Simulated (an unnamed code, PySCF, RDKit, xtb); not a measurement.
**LiSn2C+: from the formula to a structure**

Only the formula LiSn2C+ is given (charge +1). Aim: find the structure of lowest free energy at 298.15 K, then its properties.

Plan: many cheap relaxations first (GFN2-xTB), then density-functional screening, relaxation at BLYP-D3(BJ)/def2-SVP, vibrations and a final energy. The numbers are computed, not measured.

6 further runs of the same task are left out: 1 that didn't finish, 5 set aside as unsound or not needed.

## Step 1: Possible bonding patterns

All bonding patterns within simple valence rules are listed by program: one Lewis structure each, at most two rings and one unusual centre or charged pair. O–O, O–halogen and N–halogen bonds and N–N–N chains are not drawn. That gives 10 candidates.

```
label                   SMILES     spin
 c229     [Li][C]1=[Sn]=[Sn+]1  singlet
 c254  [Li-]1[C]2=[Sn+][Sn+]12  singlet
 c302       [Li][C+]=[Sn]=[Sn]  triplet
 c359        [Li][Sn][Sn]#[C+]  singlet
 c375       [Li][C+]=[Sn]=[Sn]  singlet
 c432        [Li][Sn][Sn]#[C+]  triplet
 c434       [Li][Sn+]=[C]=[Sn]  triplet
 c574  [Li-]1[Sn]2=[C+][Sn+]12  singlet
 c658       [Li][Sn+]=[C]=[Sn]  singlet
 c871   [Li-]1[C+]=[Sn]=[Sn+]1  singlet
```

Candidates are built by distance geometry, with a force field where one applies, in up to four conformers (letters a to d). 10 starts with atoms placed at random are added, to find patterns that the rules miss.

## Step 2: Search with GFN2-xTB

All 21 starts are relaxed the same way. One of them, c229a (enumerated, embedded by distance geometry and UFF), in full:

Contents of start.xyz:

```xyz
4
c229a
C     -1.268777     1.995986     0.083551
Li    -2.838535     3.099028     0.534573
Sn    -0.112886     0.357324     0.545573
Sn     0.578935     1.587852    -1.285319
```

Command:

```console
xtb start.xyz --gfn 2 --opt --chrg 1
```

The program printed, shortened:

```text
* xtb version 6.7.1
[...]
          :  # basis functions                  28          :
[...]
          :  # electrons                        12          :
[...]
          :  Hamiltonian                  GFN2-xTB          :
[...]
          :  net charge                          1          :
          :  unpaired electrons                  0          :
[...]
   *** convergence criteria satisfied after 30 iterations ***
[...]
   *** GEOMETRY OPTIMIZATION CONVERGED AFTER 13 ITERATIONS ***
[...]
   *** convergence criteria satisfied after 3 iterations ***
[...]
         ::                     SUMMARY                     ::
         :::::::::::::::::::::::::::::::::::::::::::::::::::::
         :: total energy              -6.185704022126 Eh    ::
         :: gradient norm              0.000204235999 Eh/a0 ::
         :: HOMO-LUMO gap              2.253734900574 eV    ::
         ::.................................................::
         :: SCC energy                -6.208847676606 Eh    ::
         :: -> isotropic ES            0.102224845853 Eh    ::
         :: -> anisotropic ES         -0.004080179747 Eh    ::
         :: -> anisotropic XC         -0.003260369294 Eh    ::
         :: -> dispersion             -0.003365440869 Eh    ::
         :: repulsion energy           0.023143654480 Eh    ::
         :: add. restraining           0.000000000000 Eh    ::
         :: total charge               1.000000000000 e     ::
         :::::::::::::::::::::::::::::::::::::::::::::::::::::
[...]
         6        2.0000           -0.5033426             -13.6966 (HOMO)
         7                         -0.4205193             -11.4429 (LUMO)
[...]
     #   Z          covCN         q      C6AA      α(0)
     1   6          2.541    -0.318    37.034     9.946
     2   3          1.042     0.687    31.314    17.005
     3  50          1.378     0.315   473.593    47.264
     4  50          1.373     0.316   474.172    47.307
[...]
     #   Z sym  total        # sym  WBO       # sym  WBO       # sym  WBO
 ---------------------------------------------------------------------------
     1   6      3.833 --     3      1.735     4      1.734     2      0.364
     2   3      0.569 --     1      0.364     4      0.102     3      0.102
     3  50      2.286 --     1      1.735     4      0.449     2      0.102
     4  50      2.285 --     1      1.734     3      0.449     2      0.102
 ---------------------------------------------------------------------------
[...]
molecular dipole:
                 x           y           z       tot (Debye)
 q only:       -2.830       4.140       0.225
   full:       -1.973       3.513       0.005      10.240
molecular quadrupole (traceless):
[...]
          | TOTAL ENERGY               -6.185704022126 Eh   |
          | GRADIENT NORM               0.000204235999 Eh/α |
          | HOMO-LUMO GAP               2.253734900574 eV   |
           -------------------------------------------------
[...]
```

## Step 3: The minima found

21 of the 21 relaxations converged; 16 ended on a minimum already found. 5 distinct structures remain:

```
label             start         SMILES after     spin  energy (kcal/mol)           note
c574a  drawn and random  [Li][C]([Sn])[Sn] ‡  singlet                0.0  bonds changed
c658a             drawn   [Li][Sn+]=[C]=[Sn]  singlet               18.2               
c434a             drawn   [Li].[Sn][C][Sn] ‡  triplet               51.2  loosely bound
c302a             drawn    [Li][C][Sn][Sn] ‡  triplet               75.4               
c432a             drawn   [C][Sn][Sn].[Li] ‡  triplet              105.7  loosely bound
```

‡ marks the bonded skeleton alone, with all bonds drawn single: no Lewis structure was assigned that passes a check against the bond lengths.

GFN2-xTB has no spin polarisation, so it can't rank spin states and is rough for open shells.

## Step 4: Screening with a density functional

A choice of the minima (the low ones first, few conformers of a pattern, up to a cap) and the lowest that fell apart get a single point at r2SCAN-D4/def2-SVP on the tight-binding geometry, and one at HF/STO-3G for comparison. The lowest singlets are also tried as triplets at the same geometry (label ending in t). The first, c574a:

Contents of input.yaml:

```yaml
crystal:
  periodic: [false, false, false]
  atoms:
    - symbol: C
      position_ang: [-0.920388, 1.805246, -0.026298]
    - symbol: Li
      position_ang: [-1.481900, 3.065577, 1.462526]
    - symbol: Sn
      position_ang: [0.953252, 1.874731, -0.871813]
    - symbol: Sn
      position_ang: [-2.188197, 0.375906, -0.788312]
basis:
  gaussian:
    orbitals: def2-SVP
hamiltonian:
  xc: {name: r2SCAN}
  dispersion: d4
scf:
  lower_state_search: off
total_charge: 1
```

Command:

```console
dft run input.yaml --threads 1 --pin off --max-ram 2610MiB --events-out events.jsonl --progress --plain --runs-dir runs
```

The program printed:

```text
Warning: RAYON_NUM_THREADS=1 ignored (pool sized by the plan → 1); use --threads N
Functional definition: r2SCAN
  name "r2SCAN"
  parameter k0 = 0.174
  parameter k1 = 0.065
  parameter a1 = 4.9479
  exchange = r2scan_x(k0 = k0, k1 = k1, a1 = a1)
  correlation = r2scan_c
these checks for a lower state are left out or cut short: stability, starts, cluster_reference, orbital_swaps, neighbouring_geometries, increment
876 factors; their error is unknown
mean field evaluation 1: about -12861.3394 eV, gradient 1.1e2 eV
mean field evaluation 2: about -12724.6644 eV, gradient 1.2e2 eV
mean field evaluation 4: about -12853.2352 eV, gradient 1.2e2 eV
mean field evaluation 8: about -12900.5078 eV, gradient 9.7e-2 eV
mean field -12900.48579468 eV, -474.0841086912 hartree, gradient 2.2e-6 eV, S^2 0.000000; 0 other end points of the search recorded, 0 dependent functions left out
reference -12900.48580677 eV, -474.0841091353 hartree; 26, 26 occupied and 49, 49 virtual orbitals, 876 factors
Total energy: -12900.51308026 eV, -474.0851114177 hartree
Checks for a lower state left out: stability, starts, cluster_reference, orbital_swaps, neighbouring_geometries, increment
```

Run time: 3.6 s. Hardware: 1 thread of Arm Neoverse V1, shared host.

Relative energies in kcal/mol, each column from its lowest structure that stays in one piece:

```
 label               SMILES     spin  GFN2-xTB  HF/STO-3G  r2SCAN-D4/def2-SVP
 c574a  [Li][C]([Sn])[Sn] ‡  singlet       0.0        0.0                 0.0
 c658a   [Li][Sn+]=[C]=[Sn]  singlet      18.2       40.1                26.1
c574at  [Li][C]([Sn])[Sn] ‡  triplet         –          –                47.6
 c434a   [Li].[Sn][C][Sn] ‡  triplet      51.2       39.9                57.3
c658at   [Li][Sn+]=[C]=[Sn]  triplet         –          –                57.6
 c302a    [Li][C][Sn][Sn] ‡  triplet      75.4       38.9                69.5
```

‡ marks the bonded skeleton alone, with all bonds drawn single: no Lewis structure was assigned that passes a check against the bond lengths.

## Step 5: Third filter: density-functional geometries

3 candidates are relaxed at BLYP-D3(BJ)/def2-SVP (chosen among the lowest in one piece, with other spins of them). The first, c574a:

Contents of input.yaml:

```yaml
basis:
  gaussian: {orbitals: def2-SVP}
crystal:
  periodic: [false, false, false]
  atoms:
    - {symbol: C, position_ang: [-0.920388, 1.805246, -0.026298]}
    - {symbol: Li, position_ang: [-1.481900, 3.065577, 1.462526]}
    - {symbol: Sn, position_ang: [0.953252, 1.874731, -0.871813]}
    - {symbol: Sn, position_ang: [-2.188197, 0.375906, -0.788312]}
total_charge: 1
hamiltonian: {xc: {name: BLYP}, dispersion: d3bj}
scf: {lower_state_search: off}
relax: {f_tol: 0.003}
```

Command:

```console
dft run input.yaml --threads 1 --pin off --max-ram 2610MiB --events-out events.jsonl --progress --plain --runs-dir runs
```

The program printed, shortened:

```text
Warning: RAYON_NUM_THREADS=1 ignored (pool sized by the plan → 1); use --threads N
[...]
Functional definition: BLYP
  name "BLYP"
[...]
876 factors; their error is unknown
[...]
mean field -12894.27606266 eV, -473.8559052485 hartree, gradient 1.9e-6 eV, S^2 0.000000; 0 other end points of the search recorded, 0 dependent functions left out
[...]
reference -12894.27638086 eV, -473.8559169420 hartree; 26, 26 occupied and 49, 49 virtual orbitals, 876 factors
relax step   1: F+E_penalty+E_count = -12894.66583712 eV  Δ(F+E_penalty+E_count) = +0.000e0 eV  max|allowed force component| = 1.901e-1 eV/Å  Δτ_max = 0.0000 Å  (37 SCF iters, accepted)
[...]
relax step   4: F+E_penalty+E_count = -12894.68929280 eV  Δ(F+E_penalty+E_count) = -3.908e-4 eV  max|allowed force component| = 1.819e-2 eV/Å  Δτ_max = 0.0062 Å  (18 SCF iters, accepted)
[...]
relax step   5: F+E_penalty+E_count = -12894.68932226 eV  Δ(F+E_penalty+E_count) = -2.945e-5 eV  max|allowed force component| = 1.879e-4 eV/Å  Δτ_max = 0.0023 Å  (14 SCF iters, accepted)
Total energy: -12894.68963856 eV, -473.8711038826 hartree
Atom 0 at    -0.909054     1.779796    -0.056635 Å, force     0.000066    -0.000147    -0.000188 eV/Å
Atom 1 at    -1.459057     3.014055     1.401790 Å, force     0.000051    -0.000112    -0.000129 eV/Å
Atom 2 at     0.991828     1.939705    -0.827823 Å, force    -0.000077     0.000121     0.000159 eV/Å
Atom 3 at    -2.260950     0.387903    -0.741229 Å, force    -0.000040     0.000138     0.000157 eV/Å
Dipole moment:    -0.390754     0.876889     1.036153 e Å
Checks for a lower state left out: stability, starts, cluster_reference, orbital_swaps, neighbouring_geometries, increment
```

Run time: 8.7 s. Hardware: 1 thread of Arm Neoverse V1, shared host.

Energy change by step (eV): 0.0000, -0.0215, -0.0231, -0.0235, -0.0235.

After the run. Bond lengths: C1–Li2 1.988 Å, C1–Sn3 2.058 Å, C1–Sn4 2.058 Å. Angles: Li2–C1–Sn3 118.8°, Li2–C1–Sn4 118.8°, Sn3–C1–Sn4 122.3°.

## Step 6: The relaxed candidates

```
 label     spin  r2SCAN-D4/def2-SVP (kcal/mol)  BLYP-D3(BJ)/def2-SVP, relaxed (kcal/mol)   time                               note
 c574a  singlet                            0.0                                       0.0  8.7 s                                   
 c658a  singlet                           26.1                                      26.8  9.9 s                                   
c574at  triplet                           47.6                                      37.6   99 s  rearranged to [Li][C]1[Sn][Sn]1 ‡
```

‡ marks the bonded skeleton alone, with all bonds drawn single: no Lewis structure was assigned that passes a check against the bond lengths.

c574a: Bond lengths: C1–Li2 1.988 Å, C1–Sn3 2.058 Å, C1–Sn4 2.058 Å. Angles: Li2–C1–Sn3 118.8°, Li2–C1–Sn4 118.8°, Sn3–C1–Sn4 122.3°.

c658a: Bond lengths: C1–Sn3 1.958 Å, Li2–Sn3 2.735 Å, C1–Sn4 2.038 Å. Angles: C1–Sn3–Li2 180.0°, Sn3–C1–Sn4 180.0°.

c574at: Bond lengths: C1–Li2 2.001 Å, C1–Sn3 2.177 Å, C1–Sn4 2.177 Å. Angles: Li2–C1–Sn3 136.8°, Li2–C1–Sn4 136.8°, Sn3–C1–Sn4 86.4°.

## Step 7: Harmonic analysis of the finalists

The lowest few in one piece go on as finalists. Harmonic vibrations at BLYP-D3(BJ)/def2-SVP test each finalist and give the zero-point energy and the thermal terms. The first, c574a:

Contents of input.yaml:

```yaml
basis:
  gaussian:
    orbitals: def2-SVP
crystal:
  periodic: [false, false, false]
  atoms:
    - {symbol: C, position_ang: [-0.909054, 1.779796, -0.056635]}
    - {symbol: Li, position_ang: [-1.459057, 3.014055, 1.401790]}
    - {symbol: Sn, position_ang: [0.991828, 1.939705, -0.827823]}
    - {symbol: Sn, position_ang: [-2.260950, 0.387903, -0.741229]}
phonons: {}
scf:
  lower_state_search: "off"
total_charge: 1
hamiltonian:
  xc: {name: BLYP}
  dispersion: d3bj
```

Command:

```console
dft run input.yaml --threads 1 --pin off --max-ram 2610MiB --events-out events.jsonl --progress --plain --runs-dir runs
```

The program printed, shortened:

```text
Warning: RAYON_NUM_THREADS=1 ignored (pool sized by the plan → 1); use --threads N
[... 2 set-up lines as earlier in the session ...]
[...]
876 factors; their error is unknown
[...]
mean field -12894.29803955 eV, -473.8567128845 hartree, gradient 2.4e-6 eV, S^2 0.000000; 0 other end points of the search recorded, 0 dependent functions left out
[...]
reference -12894.29835586 eV, -473.8567245084 hartree; 26, 26 occupied and 49, 49 virtual orbitals, 876 factors
[...]
876 factors; their error is unknown
[...]
mean field -12894.29802029 eV, -473.8567121764 hartree, gradient 8.3e-7 eV, S^2 0.000000; 0 other end points of the search recorded, 0 dependent functions left out
[...]
reference -12894.29833661 eV, -473.8567238012 hartree; 26, 26 occupied and 49, 49 virtual orbitals, 876 factors
[...]
876 factors; their error is unknown
[...]
876 factors; their error is unknown
mean field -12894.29803552 eV, -473.8567127362 hartree, gradient 1.2e-6 eV, S^2 0.000000; 0 other end points of the search recorded, 0 dependent functions left out
[...]
reference -12894.29835184 eV, -473.8567243607 hartree; 26, 26 occupied and 49, 49 virtual orbitals, 876 factors
Total energy: -12894.68963856 eV, -473.8711038826 hartree
Atom 0 at    -0.909054     1.779796    -0.056635 Å, force     0.000067    -0.000151    -0.000192 eV/Å
Atom 1 at    -1.459057     3.014055     1.401790 Å, force     0.000050    -0.000112    -0.000128 eV/Å
Atom 2 at     0.991828     1.939705    -0.827823 Å, force    -0.000081     0.000120     0.000160 eV/Å
Atom 3 at    -2.260950     0.387903    -0.741229 Å, force    -0.000036     0.000142     0.000159 eV/Å
Dipole moment:    -0.390753     0.876889     1.036152 e Å
Vibrations: 90.09 135.30 157.68 352.73 646.41 793.36 cm⁻¹, zero-point energy 0.134869 eV
Checks for a lower state left out: stability, starts, cluster_reference, orbital_swaps, neighbouring_geometries, increment
```

Wall time 23 s (1 thread of Arm Neoverse V1, shared host).

## Step 8: Thermal terms of the finalists

At 298.15 K and 1 atm, ideal gas, rigid rotor and harmonic oscillator:

```
 label               SMILES     spin  point group  lowest mode (cm⁻¹)  zero-point (kcal/mol)  G − E (kcal/mol)
 c574a  [Li][C]([Sn])[Sn] ‡  singlet          C2v                  90                    3.1             -17.1
 c658a   [Li][Sn+]=[C]=[Sn]  singlet          C∞v                  47                    2.6             -17.8
c574at  [Li][C]1[Sn][Sn]1 ‡  triplet          C2v                  64                    2.6             -18.4
```

‡ marks the bonded skeleton alone, with all bonds drawn single: no Lewis structure was assigned that passes a check against the bond lengths.

## Step 9: The final energy

Single points at CCSD(T)/def2-TZVPP on the refined geometries decide the order.

c574a, CCSD(T)/def2-TZVPP:

Contents of input.yaml:

```yaml
crystal:
  periodic: [false, false, false]
  atoms:
    - {symbol: C, position_ang: [-0.909054, 1.779796, -0.056635]}
    - {symbol: Li, position_ang: [-1.459057, 3.014055, 1.401790]}
    - {symbol: Sn, position_ang: [0.991828, 1.939705, -0.827823]}
    - {symbol: Sn, position_ang: [-2.260950, 0.387903, -0.741229]}
basis:
  gaussian: {orbitals: def2-TZVPP}
total_charge: 1
correlation: {method: ccsd_t, frozen_orbitals: {Li: 0, Sn: 4, C: 1}}
```

Command:

```console
dft run input.yaml --threads 1 --pin off --max-ram 2610MiB --events-out events.jsonl --progress --plain --runs-dir runs
```

The program printed, shortened:

```text
Warning: RAYON_NUM_THREADS=1 ignored (pool sized by the plan → 1); use --threads N
Functional definition: HF
  name "HF"
[...]
1310 factors; integrals over basis functions are off by at most 8.7e-4 eV
[...]
mean field -12838.80387282 eV, -471.8173398724 hartree, gradient 2.3e-6 eV, S^2 0.000000; 0 other end points of the search recorded, 0 dependent functions left out
9 core orbitals not correlated: weight in the atoms' cores, before any rotation towards them, 1.000 or more for the frozen orbitals, at most 0.000 for the correlated occupied ones
reference -12838.80387282 eV, -471.8173398724 hartree; 17, 17 occupied and 124, 124 virtual orbitals, 1310 factors
second order -21.84083710 eV of doubles, -0.00000000 eV of singles
cycle   1  -20.26384503 eV  change     1.6e0 eV  update   1.7e-1
[...]
cycle  13  -21.11865623 eV  change   -1.5e-5 eV  update   8.5e-6
perturbative correction -1.00393222 eV, -0.0368938287 hartree
Total energy: -12860.92646127 eV, -472.6303300027 hartree
```

It took 56 s on 1 thread of Arm Neoverse V1, shared host; peak memory 0.92 GiB.

## Step 10: c658a at CCSD(T)/def2-TZVPP

Contents of input.yaml:

```yaml
crystal:
  periodic: [false, false, false]
  atoms:
    - symbol: C
      position_ang: [0.000000, 0.000000, -1.153020]
    - symbol: Li
      position_ang: [0.000000, 0.000000, 3.539120]
    - symbol: Sn
      position_ang: [0.000000, 0.000000, 0.804551]
    - symbol: Sn
      position_ang: [0.000000, 0.000000, -3.190651]
basis:
  gaussian: {orbitals: def2-TZVPP}
total_charge: 1
correlation: {method: ccsd_t, frozen_orbitals: {Li: 0, Sn: 4, C: 1}}
```

Command:

```console
dft run input.yaml --threads 1 --pin off --max-ram 2610MiB --events-out events.jsonl --progress --plain --runs-dir runs
```

The program printed, shortened:

```text
Warning: RAYON_NUM_THREADS=1 ignored (pool sized by the plan → 1); use --threads N
[... 2 set-up lines as earlier in the session ...]
[...]
1310 factors; integrals over basis functions are off by at most 8.4e-4 eV
[...]
mean field -12837.55322578 eV, -471.7713794415 hartree, gradient 2.3e-6 eV, S^2 0.000000; 10 other end points of the search recorded, 0 dependent functions left out; unrestricted orbitals would lower it
determinant -12837.55322578 eV, -471.7713794415 hartree, with singles and doubles -12858.81984630 eV, -472.5529133303 hartree
determinant -12832.87515078 eV, -471.5994633561 hartree, with singles and doubles -12853.54925886 eV, -472.3592228144 hartree
determinant -12830.21200961 eV, -471.5015947231 hartree, with singles and doubles -12852.23959830 eV, -472.3110936765 hartree
determinant -12822.80812685 eV, -471.2295070501 hartree, with singles and doubles -12843.07330933 eV, -471.9742387701 hartree
determinant -12837.55322578 eV, -471.7713794415 hartree, with singles and doubles -12858.74955357 eV, -472.5503301202 hartree
determinant -12832.87515078 eV, -471.5994633561 hartree, with singles and doubles -12853.45360025 eV, -472.3557074253 hartree
determinant -12830.21200961 eV, -471.5015947231 hartree, with singles and doubles -12852.16100899 eV, -472.3082055726 hartree
determinant -12822.80812685 eV, -471.2295070501 hartree, with singles and doubles -12842.95728143 eV, -471.9699748236 hartree
9 core orbitals not correlated: weight in the atoms' cores, before any rotation towards them, 1.000 or more for the frozen orbitals, at most 0.000 for the correlated occupied ones
reference -12837.55322578 eV, -471.7713794415 hartree; 17, 17 occupied and 124, 124 virtual orbitals, 1310 factors
second order -22.08089589 eV of doubles, -0.00000000 eV of singles
cycle   1  -21.20012149 eV  change   -3.8e-3 eV  update   1.9e-3
[...]
cycle   8  -21.19907792 eV  change    7.5e-6 eV  update   5.7e-6
perturbative correction -1.10226464 eV, -0.0405074785 hartree
Total energy: -12859.85456834 eV, -472.5909386641 hartree
```

Wall time 2.5 min (1 thread of Arm Neoverse V1, shared host); peak memory 1.3 GiB.

Not all finalists finished at this level, so the ranking falls back on BLYP-D3(BJ)/def2-SVP.

For c658a the log finds that unrestricted Hartree-Fock orbitals lie lower, a sign to watch the closed-shell reference there.

## Step 11: Putting it together

Energies in kcal/mol from c574a; G adds the thermal terms to the BLYP-D3(BJ)/def2-SVP energy.

```
 label               SMILES     spin  BLYP-D3(BJ)/def2-SVP     G  share at equilibrium     T1
 c574a  [Li][C]([Sn])[Sn] ‡  singlet                   0.0   0.0               100.0 %  0.020
 c658a   [Li][Sn+]=[C]=[Sn]  singlet                  26.8  26.0               < 0.1 %  0.019
c574at  [Li][C]1[Sn][Sn]1 ‡  triplet                  37.6  36.3               < 0.1 %      –
```

‡ marks the bonded skeleton alone, with all bonds drawn single: no Lewis structure was assigned that passes a check against the bond lengths.

Lowest found: c574a, `[Li][C]([Sn])[Sn]` ‡, a singlet of point group C2v. Bond lengths: C1–Li2 1.988 Å, C1–Sn3 2.058 Å, C1–Sn4 2.058 Å. Angles: Li2–C1–Sn3 118.8°, Li2–C1–Sn4 118.8°, Sn3–C1–Sn4 122.3°.

```xyz
4

C    -0.9091    1.7798   -0.0566
Li   -1.4591    3.0141    1.4018
Sn    0.9918    1.9397   -0.8278
Sn   -2.2609    0.3879   -0.7412
```

‡ marks the bonded skeleton alone, with all bonds drawn single: no Lewis structure was assigned that passes a check against the bond lengths.

(Part 1 of 2 ends here.)
